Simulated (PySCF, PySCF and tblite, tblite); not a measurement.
**F2C=CFCOOCH3 (F cis to ester) (C₄H₃F₃O₂): conformers and averaged spectra**

Which conformers does F2C=CFCOOCH3 (F cis to ester) (C₄H₃F₃O₂) (`COC(=O)C(F)=C(F)F`) populate, and what do their averaged NMR parameters look like?

Programs: PySCF 2.14.0 with density-fitted response routines of our own, and tblite 0.8.0. All values are computed, except where a source is named. Atoms count from 0 throughout.

## (1) The starting structure

12 atoms, charge 0, multiplicity 1; geometry from: MMFF94s geometry.

Bonds of the start (Å): C0–H10 1.09, C0–H11 1.09, C0–H9 1.09, C0–O1 1.44, C2–C4 1.48, C2–O3 1.23, C4–C6 1.34, C4–F5 1.35, C6–F7 1.35, C6–F8 1.35, O1–C2 1.34.

## (2) GFN2-xTB relaxation, conformer 1

What the job is given:

```
{"job": {"xc": "GFN2-xTB", "basis": "xTB", "kind": "relax"}, "charge": 0, "multiplicity": 1}
C      2.253700    -0.373000     0.208600
O      0.861700    -0.735500     0.256700
C      0.021000     0.234700    -0.130600
O      0.338100     1.357700    -0.525600
C     -1.371000    -0.261300    -0.023500
F     -1.533800    -1.525300     0.414100
C     -2.426300     0.484700    -0.360800
F     -2.288500     1.751500    -0.802000
F     -3.660100    -0.048800    -0.234300
H      2.834800    -1.224000     0.554500
H      2.533200    -0.135400    -0.820400
H      2.438500     0.473900     0.875400
```

The run is started by

```console
$ OMP_NUM_THREADS=1 python ens_run.py task.json out
```

This one command runs the whole study; its stages follow in the order run.

Output:

```text
step      E/eV     max force
  0    -881.01992    2.502
  1    -881.10945    2.681
  2    -881.18508    0.720
  3    -881.21678    0.563
  4    -881.23471    0.506
  5    -881.24171    0.412
  6    -881.24580    0.201
  7    -881.24800    0.190
  8    -881.24926    0.122
  9    -881.25008    0.078
 10    -881.25051    0.050
 11    -881.25076    0.050
 12    -881.25089    0.036
 13    -881.25089    0.036
 14    -881.25094    0.030
 15    -881.25104    0.032
 16    -881.25109    0.036
 17    -881.25117    0.038
 18    -881.25120    0.033
 19    -881.25123    0.013
 20    -881.25126    0.014
 21    -881.25127    0.013
 22    -881.25128    0.008
 23    -881.25129    0.009
 24    -881.25129    0.009
 25    -881.25130    0.008
 26    -881.25130    0.006
 27    -881.25131    0.006
 28    -881.25131    0.008
 29    -881.25132    0.009
 30    -881.25133    0.009
 31    -881.25134    0.008
 32    -881.25134    0.008
 33    -881.25135    0.006
 34    -881.25135    0.004
 35    -881.25135    0.003
```

The energy fell by 0.231 eV, and the atoms moved 0.05 Å (root mean square).

**GFN2-xTB relaxation, conformer 2**

What the job is given:

```
{"job": {"xc": "GFN2-xTB", "basis": "xTB", "kind": "relax"}, "charge": 0, "multiplicity": 1}
C     -2.080700     0.346900     0.014300
O     -0.669900     0.469400     0.001300
C     -0.000100    -0.725100    -0.013500
O     -0.549700    -1.812200    -0.045900
C      1.453800    -0.556400    -0.012600
F      2.142700    -1.717200    -0.050200
C      2.120300     0.603900    -0.002600
F      1.493800     1.797200     0.033200
F      3.475800     0.577500    -0.004400
H     -2.514400     1.357600     0.042600
H     -2.438900    -0.151500    -0.896600
H     -2.431400    -0.190600     0.908400
```

Output:

```text
step      E/eV     max force
  0    -880.99430    2.002
  1    -881.10036    1.803
  2    -881.15348    0.926
  3    -881.18418    0.611
  4    -881.20353    0.439
  5    -881.20923    0.331
  6    -881.21325    0.256
  7    -881.21560    0.113
  8    -881.21623    0.075
  9    -881.21664    0.054
 10    -881.21683    0.048
 11    -881.21705    0.055
 12    -881.21722    0.046
 13    -881.21736    0.030
 14    -881.21736    0.030
 15    -881.21742    0.026
 16    -881.21758    0.024
 17    -881.21762    0.025
 18    -881.21775    0.058
 19    -881.21788    0.074
 20    -881.21800    0.041
 21    -881.21812    0.040
 22    -881.21821    0.038
 23    -881.21831    0.041
 24    -881.21840    0.026
 25    -881.21846    0.024
 26    -881.21851    0.020
 27    -881.21854    0.021
 28    -881.21856    0.013
 29    -881.21858    0.014
 30    -881.21860    0.014
 31    -881.21862    0.020
 32    -881.21864    0.017
 33    -881.21866    0.011
 34    -881.21867    0.009
 35    -881.21868    0.008
 36    -881.21868    0.007
 37    -881.21869    0.003
```

Relaxing gained 0.224 eV and moved the atoms by 0.05 Å on average (rms).

## (3) DFT optimisation, start 1: PBE0-D3(BJ)/def2-SVP

What the job is given:

```
{"job": {"kind": "geom", "xc": "PBE0", "basis": "def2-SVP", "d3": "d3bj", "grid": 1, "maxiter": 40}, "charge": 0, "multiplicity": 1}
C      2.273293    -0.372507     0.211126
O      0.894175    -0.716508     0.258947
C      0.045841     0.225722    -0.128469
O      0.282745     1.099022    -0.918204
C     -1.270305     0.059588     0.557198
F     -1.255345    -0.524444     1.764565
C     -2.440005     0.453651     0.044539
F     -2.584046     1.033546    -1.121864
F     -3.605147     0.311646     0.643866
H      2.813031    -1.249195     0.558215
H      2.563796    -0.118320    -0.809871
H      2.471460     0.484716     0.857152
```

Output:

```text
step      E/eV     max force
  0    -16410.96065   1.2243
  1    -16411.06787   0.5080
  2    -16411.10002   0.6379
  3    -16411.11180   0.8875
  4    -16411.13392   0.6832
  5    -16411.12863   0.6410
  6    -16411.14368   0.4173
  7    -16411.14607   0.4653
  8    -16411.15453   0.2226
  9    -16411.15503   0.3229
 10    -16411.15839   0.1111
 11    -16411.15929   0.1037
 12    -16411.16051   0.1115
 13    -16411.16104   0.1137
 14    -16411.16202   0.0721
 15    -16411.16260   0.0940
 16    -16411.16337   0.1392
 17    -16411.16381   0.1262
 18    -16411.16458   0.0697
 19    -16411.16523   0.1104
 20    -16411.16585   0.0949
 21    -16411.16643   0.0762
 22    -16411.16660   0.0829
 23    -16411.16677   0.0543
 24    -16411.16686   0.0131
```

It took 2.8 min on 1 thread of Arm Neoverse V2, shared host; peak memory 0.52 GiB.

Relaxing gained 0.206 eV and moved the atoms by 0.36 Å on average (rms).

## (4) DFT optimisation, start 2: PBE0-D3(BJ)/def2-SVP

What the job is given:

```
{"job": {"kind": "geom", "xc": "PBE0", "basis": "def2-SVP", "d3": "d3bj", "grid": 1, "maxiter": 40}, "charge": 0, "multiplicity": 1}
C     -2.090171     0.356255     0.015036
O     -0.665973     0.416368     0.010258
C     -0.038292    -0.756166    -0.019118
O     -0.471076    -1.765300    -0.498029
C      1.305435    -0.665404     0.632457
F      2.212172    -1.534972     0.167161
C      1.670232     0.175950     1.603550
F      0.887704     1.078058     2.152286
F      2.871314     0.215037     2.145574
H     -2.430804     1.387424     0.039761
H     -2.449491    -0.148912    -0.883228
H     -2.441965    -0.189019     0.892603
```

Output:

```text
step      E/eV     max force
  0    -16410.95675   1.2736
  1    -16411.05807   0.5650
  2    -16411.08527   0.6052
  3    -16411.09707   0.6179
  4    -16411.10893   0.4587
  5    -16411.11423   0.3868
  6    -16411.06040   1.5071
  7    -16411.12614   0.1447
  8    -16411.13257   0.1430
  9    -16411.13546   0.5220
 10    -16411.13879   0.1341
 11    -16411.14062   0.1110
 12    -16411.14222   0.0985
 13    -16411.13990   0.3034
 14    -16411.14315   0.0420
 15    -16411.14345   0.0795
 16    -16411.14375   0.0585
 17    -16411.14412   0.0408
 18    -16411.14472   0.0868
 19    -16411.14561   0.1031
 20    -16411.14605   0.0411
 21    -16411.14371   0.2136
 22    -16411.14659   0.0660
 23    -16411.14675   0.0898
 24    -16411.14705   0.0289
 25    -16411.14717   0.0281
 26    -16411.14725   0.0231
```

Run time: 3.1 min. Hardware: 1 thread of Arm Neoverse V2, shared host; peak memory 0.52 GiB.

Gain 0.191 eV; displacement 0.41 Å root mean square.

## (5) Shieldings, conformer 1: wB97X-D/pcSseg-1 in chloroform

What the job is given:

```
{"job": {"xc": "wB97X-D", "basis": "pcSseg-1", "solvent": "chloroform", "kind": "nmr", "pop": true}, "charge": 0, "multiplicity": 1}
C      2.286812    -0.329493     0.204189
O      0.947220    -0.512856     0.631436
C      0.037542     0.215605    -0.010297
O      0.280101     0.997547    -0.893106
C     -1.315577    -0.069515     0.508319
F     -1.445063    -0.974995     1.472177
C     -2.426662     0.533608     0.054404
F     -2.458323     1.434712    -0.873709
F     -3.610794     0.259871     0.520942
H      2.900144    -0.983066     0.834033
H      2.398458    -0.603980    -0.854995
H      2.595634     0.719478     0.323806
```

Output:

```text
coarse grid: 11640 points
cycle   1  E = -603.5460923306  dE =  1.979e+00  |g| = 1.251e+00  |ddm| = 3.212e+00
cycle   2  E = -603.3920848802  dE =  1.540e-01  |g| = 1.645e+00  |ddm| = 1.773e+00
cycle   3  E = -603.8354898519  dE = -4.434e-01  |g| = 1.494e-01  |ddm| = 1.038e+00
cycle   4  E = -603.8383242185  dE = -2.834e-03  |g| = 8.744e-02  |ddm| = 1.286e-01
cycle   5  E = -603.8396877918  dE = -1.364e-03  |g| = 1.595e-02  |ddm| = 5.632e-02
cycle   6  E = -603.8397562002  dE = -6.841e-05  |g| = 6.318e-03  |ddm| = 1.738e-02
cycle   7  E = -603.8397686532  dE = -1.245e-05  |g| = 1.778e-03  |ddm| = 7.883e-03
cycle   8  E = -603.8397710250  dE = -2.372e-06  |g| = 6.847e-04  |ddm| = 4.518e-03
final grid: 118176 points
cycle   9  E = -603.9310550583  dE = -1.631e-04  |g| = 7.997e-03  |ddm| = 4.211e-02
cycle  10  E = -603.9310563233  dE = -1.265e-06  |g| = 8.039e-03  |ddm| = 1.077e-02
cycle  11  E = -603.9310650535  dE = -8.730e-06  |g| = 9.446e-04  |ddm| = 4.145e-03
cycle  12  E = -603.9310652076  dE = -1.541e-07  |g| = 4.662e-04  |ddm| = 9.422e-04
cycle  13  E = -603.9310652492  dE = -4.168e-08  |g| = 1.618e-04  |ddm| = 4.085e-04
cycle  14  E = -603.9310652546  dE = -5.371e-09  |g| = 3.820e-05  |ddm| = 1.396e-04
cycle  15  E = -603.9310652553  dE = -6.557e-10  |g| = 1.465e-05  |ddm| = 6.815e-05
converged SCF energy = -603.9310652553

GIAO shielding tensors (ppm)
atom      isotropic    diamagn.    paramagn.     s11        s22        s33       span
  0 C      131.176     243.538    -112.362     99.888    116.925    176.715     76.827
  1 O      148.666     400.936    -252.269    -37.564    228.182    255.382    292.946
  2 C       17.573     251.044    -233.471    -75.573     54.566     73.726    149.299
  3 O      -58.602     405.071    -463.673   -303.734   -202.408    330.336    634.070
  4 C       56.253     250.700    -194.448     18.502     58.800     91.455     72.953
  5 F      387.600     472.047     -84.447    326.105    417.022    419.674     93.569
  6 C       15.382     250.824    -235.442    -52.497     38.247     60.396    112.893
  7 F      275.789     473.143    -197.354    252.427    282.228    292.712     40.285
  8 F      262.328     467.833    -205.505    222.974    268.616    295.392     72.418
  9 H       27.378      27.219       0.158     23.440     25.891     32.803      9.363
 10 H       27.485      28.551      -1.066     23.799     25.196     33.461      9.663
 11 H       27.427      28.222      -0.795     23.775     25.180     33.325      9.551
```

Wall time 19 s (1 thread of Arm Neoverse V2, shared host); peak memory 0.99 GiB.

Key values: HOMO -9.72 eV, LUMO 0.42 eV; dipole 1.66 D.

## (6) Single-point energy, conformer 1: PBE0/def2-TZVP in chloroform

Changed since step 5:

```diff
@@ -1,2 +1,2 @@
-{"job": {"xc": "wB97X-D", "basis": "pcSseg-1", "solvent": "chloroform", "kind": "nmr", "pop": true}, "charge": 0, "multiplicity": 1}
+{"job": {"xc": "PBE0", "basis": "def2-TZVP", "solvent": "chloroform", "kind": "sp"}, "charge": 0, "multiplicity": 1}
 C      2.286812    -0.329493     0.204189
```

Output:

```text
coarse grid: 11640 points
cycle   1  E = -603.5766019124  dE =  1.807e+00  |g| = 1.141e+00  |ddm| = 3.385e+00
cycle   2  E = -603.0788559032  dE =  4.977e-01  |g| = 2.017e+00  |ddm| = 1.934e+00
cycle   3  E = -603.7930092596  dE = -7.142e-01  |g| = 2.587e-01  |ddm| = 1.415e+00
cycle   4  E = -603.8018462030  dE = -8.837e-03  |g| = 1.374e-01  |ddm| = 2.405e-01
cycle   5  E = -603.8050661809  dE = -3.220e-03  |g| = 1.679e-02  |ddm| = 8.562e-02
cycle   6  E = -603.8051033727  dE = -3.719e-05  |g| = 8.415e-03  |ddm| = 1.723e-02
cycle   7  E = -603.8051138507  dE = -1.048e-05  |g| = 1.359e-03  |ddm| = 6.389e-03
cycle   8  E = -603.8051141595  dE = -3.089e-07  |g| = 5.285e-04  |ddm| = 1.495e-03
final grid: 118176 points
cycle   9  E = -603.8064984836  dE = -7.165e-05  |g| = 1.147e-02  |ddm| = 5.508e-02
cycle  10  E = -603.8064700869  dE =  2.840e-05  |g| = 1.725e-02  |ddm| = 1.512e-02
cycle  11  E = -603.8065204032  dE = -5.032e-05  |g| = 1.628e-03  |ddm| = 9.351e-03
cycle  12  E = -603.8065208395  dE = -4.363e-07  |g| = 5.046e-04  |ddm| = 1.131e-03
cycle  13  E = -603.8065208745  dE = -3.500e-08  |g| = 2.289e-04  |ddm| = 4.322e-04
cycle  14  E = -603.8065208847  dE = -1.022e-08  |g| = 3.113e-05  |ddm| = 1.618e-04
cycle  15  E = -603.8065208849  dE = -1.842e-10  |g| = 1.069e-05  |ddm| = 2.896e-05
converged SCF energy = -603.8065208849
```

It took 18 s on 1 thread of Arm Neoverse V2, shared host; peak memory 1.1 GiB.

Key values: HOMO -7.79 eV, LUMO -1.33 eV; dipole 1.59 D.

## (7) Shieldings, conformer 2: wB97X-D/pcSseg-1 in chloroform

What the job is given:

```
{"job": {"xc": "wB97X-D", "basis": "pcSseg-1", "solvent": "chloroform", "kind": "nmr", "pop": false}, "charge": 0, "multiplicity": 1}
C     -2.147103     0.315233    -0.005111
O     -0.824861     0.299029     0.506605
C     -0.087562    -0.758019     0.167706
O     -0.461251    -1.664576    -0.525846
C      1.271613    -0.706382     0.747176
F      2.028795    -1.759666     0.471856
C      1.806697     0.273484     1.493474
F      1.203646     1.366384     1.848379
F      3.026327     0.220011     1.946065
H     -2.617507     1.220213     0.396563
H     -2.138688     0.343217    -1.104821
H     -2.701022    -0.579609     0.316266
```

Output:

```text
coarse grid: 11640 points
cycle   1  E = -603.5448977054  dE =  1.977e+00  |g| = 1.255e+00  |ddm| = 3.227e+00
cycle   2  E = -603.3633338872  dE =  1.816e-01  |g| = 1.692e+00  |ddm| = 1.801e+00
cycle   3  E = -603.8358374998  dE = -4.725e-01  |g| = 1.666e-01  |ddm| = 1.099e+00
cycle   4  E = -603.8394794941  dE = -3.642e-03  |g| = 9.116e-02  |ddm| = 1.307e-01
cycle   5  E = -603.8409434660  dE = -1.464e-03  |g| = 1.514e-02  |ddm| = 5.757e-02
cycle   6  E = -603.8410116563  dE = -6.819e-05  |g| = 6.212e-03  |ddm| = 1.792e-02
cycle   7  E = -603.8410244438  dE = -1.279e-05  |g| = 1.802e-03  |ddm| = 8.246e-03
cycle   8  E = -603.8410269943  dE = -2.551e-06  |g| = 6.643e-04  |ddm| = 4.731e-03
final grid: 118176 points
cycle   9  E = -603.9305079850  dE = -1.672e-04  |g| = 7.795e-03  |ddm| = 4.378e-02
cycle  10  E = -603.9305102902  dE = -2.305e-06  |g| = 7.397e-03  |ddm| = 1.102e-02
cycle  11  E = -603.9305174436  dE = -7.153e-06  |g| = 8.660e-04  |ddm| = 3.887e-03
cycle  12  E = -603.9305175819  dE = -1.384e-07  |g| = 3.678e-04  |ddm| = 9.488e-04
cycle  13  E = -603.9305176113  dE = -2.936e-08  |g| = 1.268e-04  |ddm| = 3.643e-04
cycle  14  E = -603.9305176144  dE = -3.180e-09  |g| = 4.421e-05  |ddm| = 1.176e-04
cycle  15  E = -603.9305176150  dE = -5.464e-10  |g| = 1.586e-05  |ddm| = 5.917e-05
converged SCF energy = -603.9305176150

GIAO shielding tensors (ppm)
atom      isotropic    diamagn.    paramagn.     s11        s22        s33       span
  0 C      131.236     243.757    -112.521    100.506    116.347    176.855     76.349
  1 O      155.963     403.157    -247.194    -31.016    247.886    251.019    282.036
  2 C       17.431     252.041    -234.610    -78.330     59.990     70.633    148.963
  3 O      -75.996     403.035    -479.031   -358.967   -208.280    339.259    698.225
  4 C       56.569     250.020    -193.452     21.165     55.502     93.038     71.873
  5 F      388.047     468.097     -80.050    322.982    416.519    424.639    101.657
  6 C       13.554     250.711    -237.157    -51.828     32.326     60.164    111.992
  7 F      272.540     474.892    -202.353    258.332    274.572    284.714     26.382
  8 F      265.807     467.825    -202.017    234.474    265.168    297.780     63.306
  9 H       27.424      27.951      -0.527     23.419     25.954     32.898      9.479
 10 H       27.447      29.112      -1.665     23.706     25.120     33.513      9.807
 11 H       27.370      27.915      -0.545     23.686     25.118     33.305      9.620
```

It took 18 s on 1 thread of Arm Neoverse V2, shared host; peak memory 1 GiB.

This run: HOMO -9.73 eV, LUMO 0.41 eV; dipole 3.38 D.

## (8) Single-point energy, conformer 2: PBE0/def2-TZVP in chloroform

Changed since step 7:

```diff
@@ -1,2 +1,2 @@
-{"job": {"xc": "wB97X-D", "basis": "pcSseg-1", "solvent": "chloroform", "kind": "nmr", "pop": false}, "charge": 0, "multiplicity": 1}
+{"job": {"xc": "PBE0", "basis": "def2-TZVP", "solvent": "chloroform", "kind": "sp"}, "charge": 0, "multiplicity": 1}
 C     -2.147103     0.315233    -0.005111
```

Output:

```text
coarse grid: 11640 points
cycle   1  E = -603.5751509631  dE =  1.806e+00  |g| = 1.143e+00  |ddm| = 3.341e+00
cycle   2  E = -603.0220093770  dE =  5.531e-01  |g| = 2.086e+00  |ddm| = 1.931e+00
cycle   3  E = -603.7902896341  dE = -7.683e-01  |g| = 2.867e-01  |ddm| = 1.435e+00
cycle   4  E = -603.8019053867  dE = -1.162e-02  |g| = 1.390e-01  |ddm| = 2.646e-01
cycle   5  E = -603.8051261098  dE = -3.221e-03  |g| = 1.684e-02  |ddm| = 8.174e-02
cycle   6  E = -603.8051680303  dE = -4.192e-05  |g| = 7.552e-03  |ddm| = 1.583e-02
cycle   7  E = -603.8051763333  dE = -8.303e-06  |g| = 1.417e-03  |ddm| = 4.827e-03
final grid: 118176 points
cycle   8  E = -603.8062463634  dE = -6.938e-05  |g| = 1.173e-02  |ddm| = 5.217e-02
cycle   9  E = -603.8062120872  dE =  3.428e-05  |g| = 1.835e-02  |ddm| = 1.574e-02
cycle  10  E = -603.8062689306  dE = -5.684e-05  |g| = 2.085e-03  |ddm| = 1.021e-02
cycle  11  E = -603.8062696559  dE = -7.253e-07  |g| = 5.093e-04  |ddm| = 1.368e-03
cycle  12  E = -603.8062696924  dE = -3.652e-08  |g| = 1.998e-04  |ddm| = 4.265e-04
cycle  13  E = -603.8062697006  dE = -8.115e-09  |g| = 2.864e-05  |ddm| = 1.386e-04
cycle  14  E = -603.8062697007  dE = -1.594e-10  |g| = 1.061e-05  |ddm| = 2.786e-05
converged SCF energy = -603.8062697007
```

It took 17 s on 1 thread of Arm Neoverse V2, shared host; peak memory 1.1 GiB.

Key values: HOMO -7.81 eV, LUMO -1.33 eV; dipole 3.28 D.

## (9) Couplings, conformer 1: B3LYP/pcJ-1+pcSseg-1

What the job is given:

```
{"job": {"xc": "B3LYP", "basis": {"default": "pcSseg-1", "H": "pcJ-1", "F": "pcJ-1"}, "nuclei": ["H", "F", "P", "Si", "B"], "kind": "j"}, "charge": 0, "multiplicity": 1}
C      2.286812    -0.329493     0.204189
O      0.947220    -0.512856     0.631436
C      0.037542     0.215605    -0.010297
O      0.280101     0.997547    -0.893106
C     -1.315577    -0.069515     0.508319
F     -1.445063    -0.974995     1.472177
C     -2.426662     0.533608     0.054404
F     -2.458323     1.434712    -0.873709
F     -3.610794     0.259871     0.520942
H      2.900144    -0.983066     0.834033
H      2.398458    -0.603980    -0.854995
H      2.595634     0.719478     0.323806
```

Output:

```text
coarse grid: 11640 points
cycle   1  E = -603.7840953501  dE =  1.768e+00  |g| = 1.223e+00  |ddm| = 3.159e+00
cycle   2  E = -603.0001229966  dE =  7.840e-01  |g| = 2.369e+00  |ddm| = 2.660e+00
cycle   3  E = -604.0203036814  dE = -1.020e+00  |g| = 3.866e-01  |ddm| = 2.026e+00
cycle   4  E = -604.0421312987  dE = -2.183e-02  |g| = 1.845e-01  |ddm| = 3.553e-01
cycle   5  E = -604.0478611436  dE = -5.730e-03  |g| = 3.304e-02  |ddm| = 1.155e-01
cycle   6  E = -604.0480083233  dE = -1.472e-04  |g| = 1.613e-02  |ddm| = 3.604e-02
cycle   7  E = -604.0480525714  dE = -4.425e-05  |g| = 3.155e-03  |ddm| = 1.424e-02
cycle   8  E = -604.0480545023  dE = -1.931e-06  |g| = 1.284e-03  |ddm| = 2.846e-03
final grid: 118176 points
cycle   9  E = -604.1419505336  dE = -1.268e-04  |g| = 7.975e-03  |ddm| = 1.908e-02
cycle  10  E = -604.1419311270  dE =  1.941e-05  |g| = 1.312e-02  |ddm| = 1.271e-02
cycle  11  E = -604.1419606763  dE = -2.955e-05  |g| = 1.932e-03  |ddm| = 8.892e-03
cycle  12  E = -604.1419613208  dE = -6.445e-07  |g| = 5.689e-04  |ddm| = 1.506e-03
cycle  13  E = -604.1419613617  dE = -4.085e-08  |g| = 2.628e-04  |ddm| = 4.745e-04
cycle  14  E = -604.1419613762  dE = -1.448e-08  |g| = 2.319e-05  |ddm| = 1.764e-04
cycle  15  E = -604.1419613762  dE = -6.594e-11  |g| = 1.259e-05  |ddm| = 2.688e-05
converged SCF energy = -604.1419613762

Indirect spin-spin couplings (Hz)
  i      j    bonds     total        FC       PSO       DSO        SD
  5 F    7 F    3   -148.516   -23.960  -154.424    -1.656    31.523
  5 F    8 F    3     71.039     7.099    11.356     0.120    52.464
  5 F    9 H    5     -0.249    -0.291     0.559    -0.560     0.043
  5 F   10 H    5     -0.164    -0.204     0.983    -0.933    -0.009
  7 F    8 F    2   -113.541    -6.024  -114.422    -0.935     7.840
  7 F    9 H    6     -0.280    -0.017     0.746    -0.918    -0.090
  7 F   10 H    6      0.301     0.485     0.417    -0.524    -0.077
  7 F   11 H    6      0.270     0.460     0.401    -0.508    -0.083
  8 F    9 H    6      0.152     0.190     0.851    -0.851    -0.038
  8 F   10 H    6      0.280     0.391     0.801    -0.843    -0.069
  8 F   11 H    6      0.254     0.368     0.809    -0.851    -0.073
  9 H   10 H    2    -11.248   -10.992     2.313    -2.569         -
  9 H   11 H    2    -11.170   -10.912     2.314    -2.571         -
 10 H   11 H    2    -13.588   -13.447     2.047    -2.188         -
```

It took 30 s on 1 thread of Arm Neoverse V2, shared host; peak memory 1 GiB.

Key values: HOMO -7.62 eV, LUMO -1.60 eV; dipole 1.45 D.

[end of part 1 of 2]
